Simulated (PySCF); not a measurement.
# C5H3BrFN: magnetic properties

What do calculations give for the magnetic properties of C5H3BrFN (`N#CC[C@H]1C(F)=C1Br`)?

Programs: PySCF 2.14.0, with routines of our own; each step states its level. All values are computed. Atoms count from 0.

## Step 1: The starting structure

11 atoms, charge 0, multiplicity 1; geometry from: GFN2-xTB.

## Step 2: Magnetic properties: GIAO wB97X-D/pcSseg-1

Job settings and geometry (Å):

```
{"job": {"kind": "mag", "xc": "wB97X-D", "basis": "pcSseg-1", "isotopologues": 2}, "charge": 0, "multiplicity": 1}
N     -2.605950     1.512924    -0.472284
C     -1.874915     0.636251    -0.437703
C     -0.938164    -0.461107    -0.379657
C      0.187471    -0.145005     0.596971
C      1.572178    -0.664292     0.360813
F      2.322719    -1.741640     0.401077
C      1.425939     0.605258     0.125649
Br     2.092088     2.243846    -0.397912
H     -0.540143    -0.631955    -1.384105
H     -1.476017    -1.357648    -0.055941
H     -0.159781     0.006039     1.617128
```

Level: GIAO wB97X-D/pcSseg-1 magnetisability, rotational g tensor and spin-rotation constants, non-relativistic, gas phase.

Run with:

```bash
$ OMP_NUM_THREADS=1 python excited_run.py task.json out
```

The driver reads the jobs from task.json and runs them one after another.

Output:

```text
coarse grid: 51072 points
cycle   1  E = -2920.4733662061  dE =  4.519e-01  |g| = 9.436e-01  |ddm| = 3.403e+00
cycle   2  E = -2920.3990407732  dE =  7.433e-02  |g| = 1.014e+00  |ddm| = 1.306e+00
cycle   3  E = -2920.5777975983  dE = -1.788e-01  |g| = 2.555e-01  |ddm| = 8.090e-01
cycle   4  E = -2920.5896381042  dE = -1.184e-02  |g| = 6.497e-02  |ddm| = 1.751e-01
cycle   5  E = -2920.5903262842  dE = -6.882e-04  |g| = 1.997e-02  |ddm| = 5.808e-02
cycle   6  E = -2920.5903979062  dE = -7.162e-05  |g| = 5.842e-03  |ddm| = 2.226e-02
cycle   7  E = -2920.5904058543  dE = -7.948e-06  |g| = 1.324e-03  |ddm| = 1.216e-02
final grid: 107832 points
cycle   8  E = -2920.5902703732  dE = -2.022e-06  |g| = 1.506e-03  |ddm| = 5.232e-03
cycle   9  E = -2920.5902702086  dE =  1.647e-07  |g| = 1.786e-03  |ddm| = 2.756e-03
cycle  10  E = -2920.5902708704  dE = -6.619e-07  |g| = 2.396e-04  |ddm| = 1.467e-03
cycle  11  E = -2920.5902708819  dE = -1.150e-08  |g| = 1.067e-04  |ddm| = 2.467e-04
cycle  12  E = -2920.5902708847  dE = -2.752e-09  |g| = 4.716e-05  |ddm| = 1.867e-04
cycle  13  E = -2920.5902708852  dE = -5.621e-10  |g| = 1.220e-05  |ddm| = 7.191e-05
converged SCF energy = -2920.5902708852

Magnetisability tensor (1e-30 J/T^2)
    -1310.69       16.17      -46.14
       16.17    -1385.04        4.37
      -46.14        4.37    -1345.36
isotropic -1347.03   principal values   -1395.20  -1368.26  -1277.63
isotropic susceptibility -81.120 1e-6 cm^3/mol

Inertial axes            a          b          c
rot. const./GHz      1.4234     0.9753     0.5942
chi total           -78.852    -83.874    -80.634
chi diamagnetic    -843.814  -1201.725  -1878.996
chi paramagnetic    764.962   1117.850   1798.361
quadrupole/D A        0.425     -7.915      7.490
g nuclear            0.4921     0.5034     0.4933
g electronic        -0.5115    -0.5122    -0.5020
g total             -0.0194    -0.0087    -0.0088

Spin-rotation constants (kHz, H = +C I.J)
atom  isotope        aa         bb         cc
  0    14N        0.305      0.042      0.131
  5    19F        1.884      1.306     -0.004
  7   79Br        1.722      1.575      0.931
  8     1H       -0.137     -0.125      0.010
  9     1H       -0.025     -0.059     -0.066
 10     1H       -0.136     -0.106      0.015
  1    13C*       0.597      0.042      0.259
  2    13C*       0.207      0.172      0.079
  3    13C*       0.320      0.179      0.068
  4    13C*       0.595      0.345      0.175
  6    13C*       0.537      0.188      0.109
* in the singly substituted isotopologue

Isotopologues: g along a, b, c
2H    at 8,9,10            -0.0195    -0.0081    -0.0086
15N   at 0                 -0.0186    -0.0089    -0.0086
```

Run time: 37 s. Hardware: 1 thread of Arm Neoverse V1, shared host; peak memory 0.89 GiB.

In short:

| quantity | value |
| --- | --- |
| magnetisability | -1347·10⁻³⁰ J/T² |
| molar susceptibility | -81.1·10⁻⁶ cm³/mol |
| rotational g (a, b, c) | -0.0194, -0.0087, -0.0088 |

## Step 3: Magnetic properties: GIAO wB97X-D/6-31G

The job, as its differences from that of step 2:

```diff
@@ -1,2 +1,2 @@
-{"job": {"kind": "mag", "xc": "wB97X-D", "basis": "pcSseg-1", "isotopologues": 2}, "charge": 0, "multiplicity": 1}
+{"job": {"kind": "mag", "xc": "wB97X-D", "basis": "6-31G", "scf": {"level_shift": 0.3}}, "charge": 0, "multiplicity": 1}
 N     -2.605950     1.512924    -0.472284
```

Level: GIAO wB97X-D/6-31G magnetisability, rotational g tensor and spin-rotation constants, non-relativistic, gas phase.

Output:

```text
final grid: 107832 points
cycle   1  E = -2920.1703406217  dE =  8.335e-01  |g| = 9.161e-01  |ddm| = 3.705e+00
cycle   2  E = -2920.2934069551  dE = -1.231e-01  |g| = 7.856e-01  |ddm| = 1.779e+00
cycle   3  E = -2920.4015076848  dE = -1.081e-01  |g| = 1.970e-01  |ddm| = 4.600e-01
cycle   4  E = -2920.4108964187  dE = -9.389e-03  |g| = 5.453e-02  |ddm| = 3.048e-01
cycle   5  E = -2920.4118171405  dE = -9.207e-04  |g| = 1.240e-02  |ddm| = 1.232e-01
cycle   6  E = -2920.4119196667  dE = -1.025e-04  |g| = 5.980e-03  |ddm| = 5.327e-02
cycle   7  E = -2920.4119454302  dE = -2.576e-05  |g| = 2.376e-03  |ddm| = 2.720e-02
cycle   8  E = -2920.4119513107  dE = -5.881e-06  |g| = 1.224e-03  |ddm| = 1.383e-02
cycle   9  E = -2920.4119525256  dE = -1.215e-06  |g| = 5.019e-04  |ddm| = 5.444e-03
cycle  10  E = -2920.4119527685  dE = -2.429e-07  |g| = 1.990e-04  |ddm| = 2.332e-03
cycle  11  E = -2920.4119528129  dE = -4.435e-08  |g| = 8.941e-05  |ddm| = 8.979e-04
cycle  12  E = -2920.4119528217  dE = -8.844e-09  |g| = 3.878e-05  |ddm| = 3.769e-04
cycle  13  E = -2920.4119528235  dE = -1.759e-09  |g| = 1.845e-05  |ddm| = 1.643e-04
cycle  14  E = -2920.4119528238  dE = -3.733e-10  |g| = 7.690e-06  |ddm| = 7.546e-05
level shift removed, Fock matrix diagonalised once more
converged SCF energy = -2920.4119528238

Magnetisability tensor (1e-30 J/T^2)
    -1307.79       14.43      -50.88
       14.43    -1383.89        0.28
      -50.88        0.28    -1361.19
isotropic -1350.96   principal values   -1396.97  -1380.26  -1275.65
isotropic susceptibility -81.357 1e-6 cm^3/mol

Inertial axes            a          b          c
rot. const./GHz      1.4234     0.9753     0.5942
chi total           -78.759    -83.720    -81.592
chi diamagnetic    -843.758  -1200.196  -1879.026
chi paramagnetic    764.999   1116.477   1797.435
quadrupole/D A        1.208     -9.630      8.422
g nuclear            0.4921     0.5034     0.4933
g electronic        -0.5116    -0.5115    -0.5018
g total             -0.0194    -0.0081    -0.0085

Spin-rotation constants (kHz, H = +C I.J)
atom  isotope        aa         bb         cc
  0    14N        0.274      0.037      0.118
  5    19F        1.867      1.255     -0.015
  7   79Br        1.449      1.351      0.748
  8     1H       -0.144     -0.132      0.006
  9     1H       -0.035     -0.068     -0.069
 10     1H       -0.138     -0.116      0.011
  1    13C*       0.528      0.035      0.229
  2    13C*       0.177      0.143      0.067
  3    13C*       0.283      0.143      0.055
  4    13C*       0.512      0.311      0.145
  6    13C*       0.490      0.174      0.092
* in the singly substituted isotopologue
```

It took 20 s on 1 thread of Arm Neoverse V1, shared host; peak memory 0.76 GiB.

Key values:

| quantity | value |
| --- | --- |
| magnetisability | -1351·10⁻³⁰ J/T² |
| molar susceptibility | -81.4·10⁻⁶ cm³/mol |
| rotational g (a, b, c) | -0.0194, -0.0081, -0.0085 |

## Step 4: Magnetic properties (C₅H₃BrFN−): CAM-B3LYP/6-311G**

The job, as its differences from that of step 3:

```diff
@@ -1,2 +1,2 @@
-{"job": {"kind": "mag", "xc": "wB97X-D", "basis": "6-31G", "scf": {"level_shift": 0.3}}, "charge": 0, "multiplicity": 1}
+{"job": {"kind": "mag", "xc": "CAM-B3LYP", "basis": "6-311G**", "scf": {"max_cycle": 61}}, "charge": -1, "multiplicity": 1}
 N     -2.605950     1.512924    -0.472284
```

Level: CAM-B3LYP/6-311G**.

Output:

```text
RuntimeError: Electron number 85 and spin 0 are not consistent
Note mol.spin = 2S = Nalpha - Nbeta, not 2S+1
```

Run time: 0.03 s. Hardware: 1 thread of Arm Neoverse V1, shared host.

**What went wrong.** Charge and multiplicity don't fit the number of electrons: an even count needs an odd multiplicity, and the reverse. The remedy is to mend the charge or the multiplicity.

## Step 5: The levels compared

| level | ξ (10⁻³⁰ J/T²) | g(a) | g(b) | gap (eV) | functions | time |
| --- | --- | --- | --- | --- | --- | --- |
| GIAO wB97X-D/pcSseg-1 | -1347 | -0.0194 | -0.0087 | 10.81 | 175 | 37 s |
| GIAO wB97X-D/6-31G | -1351 | -0.0194 | -0.0081 | 10.92 | 96 | 20 s |

## Step 6: Outcome

| quantity | value |
| --- | --- |
| magnetisability (step 2, GIAO wB97X-D/pcSseg-1) | -1347·10⁻³⁰ J/T² |
| molar susceptibility (step 2, GIAO wB97X-D/pcSseg-1) | -81.1·10⁻⁶ cm³/mol |
| rotational g (a, b, c) (step 2, GIAO wB97X-D/pcSseg-1) | -0.0194, -0.0087, -0.0088 |
| magnetisability over the levels | -1351 to -1347·10⁻³⁰ J/T² |
| runs | 1 failed, 0 ended on unsound input |

In words: Steps that list no spin-orbit terms leave them out, which matters at and beside the heavy atoms. The magnetisability spreads by 0.3 % over 2 levels, from GIAO wB97X-D/6-31G (20 s) to GIAO wB97X-D/pcSseg-1 (37 s); the runs took 20 s to 37 s. Two levels can agree by chance, so this spread shows no convergence. Vibrational averaging and real surroundings are missing from these values.
